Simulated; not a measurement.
# A two-dimensional sheet of MoSe₂ of the 1T type: thickness against lattice constant, part 2 of 2

A grid of calculations on a two-dimensional sheet of MoSe₂ of the 1T type (3 atoms in the cell), to see where the energy is lowest and how it rises around there.

DFT PBE+D3(BJ), scalar-relativistic, plane waves, PAW. The steps go on from the part before.

## Step 8: Point (3.288 Å, 3.472 Å)

Input file input.yaml:

```yaml
crystal:
  lattice:
    - [3.288, 0.0, 0.0]
    - [-1.644, 2.8474915277, 0.0]
    - [0.0, 0.0, 32.0]
  atoms:
    - { symbol: Mo, position: [0.0, 0.0, 0.5] }
    - { symbol: Se, position: [0.3333333333, 0.6666666667, 0.55425] }
    - { symbol: Se, position: [0.6666666667, 0.3333333333, 0.44575] }
  periodic: [true, true, false]
basis:
  ecutwfc: 420
kpoints:
  mp_grid: { grid: [15, 15, 1] }
hamiltonian:
  xc: pbe
  pseudopotentials: { kind: paw, paw: { folder: soft_1 } }
  dispersion: d3bj
scf:
  occupations: { method: gaussian, width: 0.1 }
output:
  forces: true
  stress: true
  eigenvalues: true
```

Launch:

```console
> dft run input.yaml --threads 2 --pin off --max-ram 6144MiB --backend cpu --events-out ev --progress --plain --runs-dir out
```

The program printed, cut to the lines that bear on the results:

```text
[...]
SCF converged after 8 iterations
Free energy (F): -15896.596896 eV
[...]
E sigma→0 (E₀):  -15896.593332 eV
Entropy (-TS):   -0.007127 eV (-2.376 meV/atom)
Fermi energy:    -4.558968 eV
[...]
--- Forces (eV/Å), atoms counted from 1 ---
  atom   1  Mo    -0.00000000    -0.00000000     0.00000000
  atom   2  Se    -0.00000000    -0.00000000    -0.33171976
  atom   3  Se     0.00000000     0.00000000     0.33171976
[...]
--- 2D stress c σ (N/m, compression-positive) ---
       -2.502114       0.000000       0.000000
        0.000000      -2.502114       0.000000
        0.000000       0.000000       0.000000
  P = ½ c Tr σ = -2.5021 N/m
--- Band table (eV; the first three rows and the last of 27) ---
[...]
  ° read free of the cell's end (the report's vacuum.weakly_bound_levels)
```

Wall time 4.4 s (2 threads of Intel Xeon 6975P-C (Granite Rapids), shared host); peak memory 0.67 GiB.

Read from this run: work function 4.56 eV.

## Step 9: Grid point (3.126 Å, 3.322 Å)

Input file input.yaml:

```yaml
crystal:
  lattice:
    - [3.126, 0.0, 0.0]
    - [-1.563, 2.7071954122, 0.0]
    - [0.0, 0.0, 32.0]
  atoms:
    - { symbol: Mo, position: [0.0, 0.0, 0.5] }
    - { symbol: Se, position: [0.3333333333, 0.6666666667, 0.55190625] }
    - { symbol: Se, position: [0.6666666667, 0.3333333333, 0.44809375] }
  periodic: [true, true, false]
basis:
  ecutwfc: 420
kpoints:
  mp_grid: { grid: [15, 15, 1] }
hamiltonian:
  xc: pbe
  pseudopotentials: { kind: paw, paw: { folder: soft_1 } }
  dispersion: d3bj
scf:
  occupations: { method: gaussian, width: 0.1 }
output:
  forces: true
  stress: true
  eigenvalues: true
  write_density: true
  write_potential: true
  elf: true
  volumetric_format: npy
```

Launch:

```console
> dft run input.yaml --threads 2 --pin off --max-ram 6144MiB --backend cpu --events-out ev --progress --plain --runs-dir out
```

The program printed, cut to the lines that bear on the results:

```text
[...]
WARN: The input density's exchange-correlation potential varies sharply where the density is thin. Do not read a vacuum level from v_tot or v_xc, or from such a field of the output density. On a cell that repeats whose density bears no net charge and no dipole along the vacuum's axis use [...]
SCF converged after 8 iterations
Free energy (F): -15896.294988 eV
[...]
E sigma→0 (E₀):  -15896.293109 eV
Entropy (-TS):   -0.003758 eV (-1.253 meV/atom)
Fermi energy:    -4.452368 eV
[...]
--- Forces (eV/Å), atoms counted from 1 ---
  atom   1  Mo     0.00000000     0.00000000     0.00000000
  atom   2  Se     0.00000000    -0.00000000     2.13231386
  atom   3  Se    -0.00000000     0.00000000    -2.13231386
[...]
--- 2D stress c σ (N/m, compression-positive) ---
       10.322192       0.000000       0.000000
       -0.000000      10.322192       0.000000
        0.000000       0.000000       0.000000
  P = ½ c Tr σ = 10.3222 N/m
--- Band table (eV; the first three rows and the last of 27) ---
[...]
  ° read free of the cell's end (the report's vacuum.weakly_bound_levels)
```

Run time: 5.1 s. Hardware: 2 threads of Intel Xeon 6975P-C (Granite Rapids), shared host; peak memory 0.66 GiB.

This gives work function 4.45 eV.

Density in a lattice plane of the grid's cell (edges 3.13 and 32.00 Å, at 0.000 of the third edge), which holds Mo.

Values in e/Å³, 12 rows by 6 columns:
```
0.00 0.00 0.00 0.00 0.00 0.00
0.00 0.00 0.00 0.00 0.00 0.00
0.00 0.00 0.00 0.00 0.00 0.00
0.00 0.00 0.00 0.00 0.00 0.00
0.03 0.05 0.12 0.16 0.12 0.05
7.01 4.69 0.58 0.25 0.58 4.69
0.03 0.05 0.12 0.16 0.12 0.05
0.00 0.00 0.00 0.00 0.00 0.00
0.00 0.00 0.00 0.00 0.00 0.00
0.00 0.00 0.00 0.00 0.00 0.00
0.00 0.00 0.00 0.00 0.00 0.00
0.00 0.00 0.00 0.00 0.00 0.00
```
Columns run along the first of these edges and rows up along the second, over one cell in 6 and 12 even steps from the bottom left corner. Atoms in the plane (fractional): Mo at (0.00, 0.50).

ELF in the same plane.

Ten even steps from ' ' (0.00) to '@' (0.71):
```
            
            
            
            
            
            
            
    --**--  
::++@@@@@@++
==@@--==--@@
::++@@@@@@++
    --**--  
            
            
            
            
            
            
            
            
```
Columns run along the first of these edges and rows up along the second, over one cell in 6 and 20 even steps from the bottom left corner. Atoms in the plane (fractional): Mo at (0.00, 0.50).

Both are smooth fields of the valence electrons: close to the nuclei they are not physical.

Maxima of ELF outside the ion cores: 0.90 beside Se, off the lines to its neighbours, 0.9 Å from Se; 0.76 on the Se–Mo line, 0.8 Å from Se.

## Step 10: Grid point (3.342 Å, 3.622 Å)

Input file input.yaml:

```yaml
crystal:
  lattice:
    - [3.342, 0.0, 0.0]
    - [-1.671, 2.8942568995, 0.0]
    - [0.0, 0.0, 32.0]
  atoms:
    - { symbol: Mo, position: [0.0, 0.0, 0.5] }
    - { symbol: Se, position: [0.3333333333, 0.6666666667, 0.55659375] }
    - { symbol: Se, position: [0.6666666667, 0.3333333333, 0.44340625] }
  periodic: [true, true, false]
basis:
  ecutwfc: 420
kpoints:
  mp_grid: { grid: [15, 15, 1] }
hamiltonian:
  xc: pbe
  pseudopotentials: { kind: paw, paw: { folder: soft_1 } }
  dispersion: d3bj
scf:
  occupations: { method: gaussian, width: 0.1 }
output:
  forces: true
  stress: true
  eigenvalues: true
```

Launch:

```console
> dft run input.yaml --threads 2 --pin off --max-ram 6144MiB --backend cpu --events-out ev --progress --plain --runs-dir out
```

The program printed, cut to the lines that bear on the results:

```text
Warning: RAYON_NUM_THREADS=2 ignored (pool sized by the plan → 2); use --threads N
[...]
[... 4 set-up lines as earlier in the session ...]
[...]
Crystal: 3 atoms, lattice volume = 309.523 Å³
Basis set: ecut = 420 eV, 6131 PW (Γ), exchange–correlation on 48×48×432 points (8 copies of the dense FFT grid, shifted against one another)
Bands: 28, of which v1, the nominal top of the filled ones, is band 23 counted from 1 (22 counted from 0)
[... 1 set-up line as earlier in the session ...]
Space group: P-3m1 (ITA 164), of the structure as read, at distance tolerance 6.8e-5 Å
k-points: 27 of 225
[...]
SCF iter   1: F=—  HF=-15897.621313 eV  |F-HF|=—  |Δ(HF+E_count)|=         —  Δρ=3.50e-2  dr2=7.11e0  ethr=3.10e-3  ⟨swp⟩=13.1  Hψ=4750  notcnv=0
[...]
SCF iter   8: F=-15896.368281 eV  HF=-15896.368280 eV  |F-HF|=8.28e-8  |Δ(HF+E_count)|=   4.54e-7  Δρ=3.40e-6  dr2=3.81e-8  ethr=2.17e-10  ⟨swp⟩=14.1  Hψ=5265  notcnv=0
[...]
SCF converged after 8 iterations
Free energy (F): -15896.368281 eV
[...]
E sigma→0 (E₀):  -15896.364758 eV
Entropy (-TS):   -0.007044 eV (-2.348 meV/atom)
Fermi energy:    -4.659712 eV
[...]
--- Forces (eV/Å), atoms counted from 1 ---
  atom   1  Mo     0.00000000    -0.00000000     0.00000000
  atom   2  Se     0.00000000    -0.00000000    -1.46487734
  atom   3  Se     0.00000000     0.00000000     1.46487734
[...]
--- 2D stress c σ (N/m, compression-positive) ---
       -6.535619      -0.000000      -0.000000
        0.000000      -6.535619       0.000000
        0.000000       0.000000       0.000000
  P = ½ c Tr σ = -6.5356 N/m
--- Band table (eV; the first three rows and the last of 27) ---
[...]
```

It took 5.5 s on 2 threads of Intel Xeon 6975P-C (Granite Rapids), shared host; peak memory 0.66 GiB.

From the log: work function 4.66 eV.

## Step 11: All points together

49 points were computed. Energies in meV/atom, from the lowest computed point:

| thickness: height of Se2 above Se3, all heights scaled alike (Å) ↓, lattice constant a of the sheet (both vectors scaled alike) (Å) → | 3.072 | 3.126 | 3.180 | 3.234 | 3.288 | 3.342 | 3.396 |
| --- | --- | --- | --- | --- | --- | --- | --- |
| 3.698 | 74 | 48 | 43 | 56 | 85 | 126 | 179 |
| 3.622 | 64 | 31 | 19 | 25 | 48 | 84 | 132 |
| 3.547 | 69 | 27 | 7 | 7 | 22 | 53 | 95 |
| 3.472 | 90 | 38 | 9 | 0 | 8 | 31 | 67 |
| 3.397 | 128 | 65 | 25 | 7 | 6 | 21 | 49 |
| 3.322 | 185 | 109 | 58 | 28 | 17 | 23 | 43 |
| 3.246 | 263 | 173 | 108 | 66 | 43 | 38 | 47 |

Geometry at the lowest point:

```xyz
3
Lattice="3.234 0.000 0.000 -1.617 2.801 0.000 0.000 0.000 32.000" Properties=species:S:1:pos:R:3 pbc="T T T"
Mo    0.000    0.000   16.000
Se    0.000    1.867   17.736
Se    1.617    0.934   14.264
```

On the same grid, work function of the top face (eV):

```csv
"thickness: height of Se2 above Se3, all heights scaled alike (Å) ↓, lattice constant a of the sheet (both vectors scaled alike) (Å) →",3.072,3.126,3.180,3.234,3.288,3.342,3.396
3.698,4.65,4.67,4.67,4.67,4.68,4.70,4.73
3.622,4.63,4.63,4.63,4.63,4.64,4.66,4.69
3.547,4.59,4.58,4.58,4.59,4.60,4.62,4.65
3.472,4.55,4.54,4.54,4.54,4.56,4.58,4.61
3.397,4.51,4.50,4.50,4.50,4.52,4.55,4.58
3.322,4.46,4.45,4.45,4.46,4.48,4.51,4.56
3.246,4.42,4.41,4.41,4.43,4.45,4.49,4.54
```

## Step 12: Results

This closing draws on all 2 parts.

```
                              quantity                                                                               value
                          lowest point                                                                  (3.234 Å, 3.472 Å)
                highest computed point                                   (3.072 Å, 3.246 Å), 263 meV/atom above the lowest
lowest point against the relaxed sheet                                                                           +0.000 eV
    work function of the top face (eV)  4.41 at (3.126 Å, 3.246 Å) to 4.73 at (3.396 Å, 3.698 Å); 4.54 at the lowest point
                   time for all points                                                   4.2 min on 2 threads, shared host
```

In words: The lowest computed point is at (3.234 Å, 3.472 Å). The grid shows no well of another kind. The highest computed point, (3.072 Å, 3.246 Å), lies 263 meV/atom above the lowest. Round the minimum the valley is somewhat tilted: raising the first coordinate shifts the best value of the second coordinate downwards (coupling k₁₂/√(k₁₁k₂₂) about 0.6).
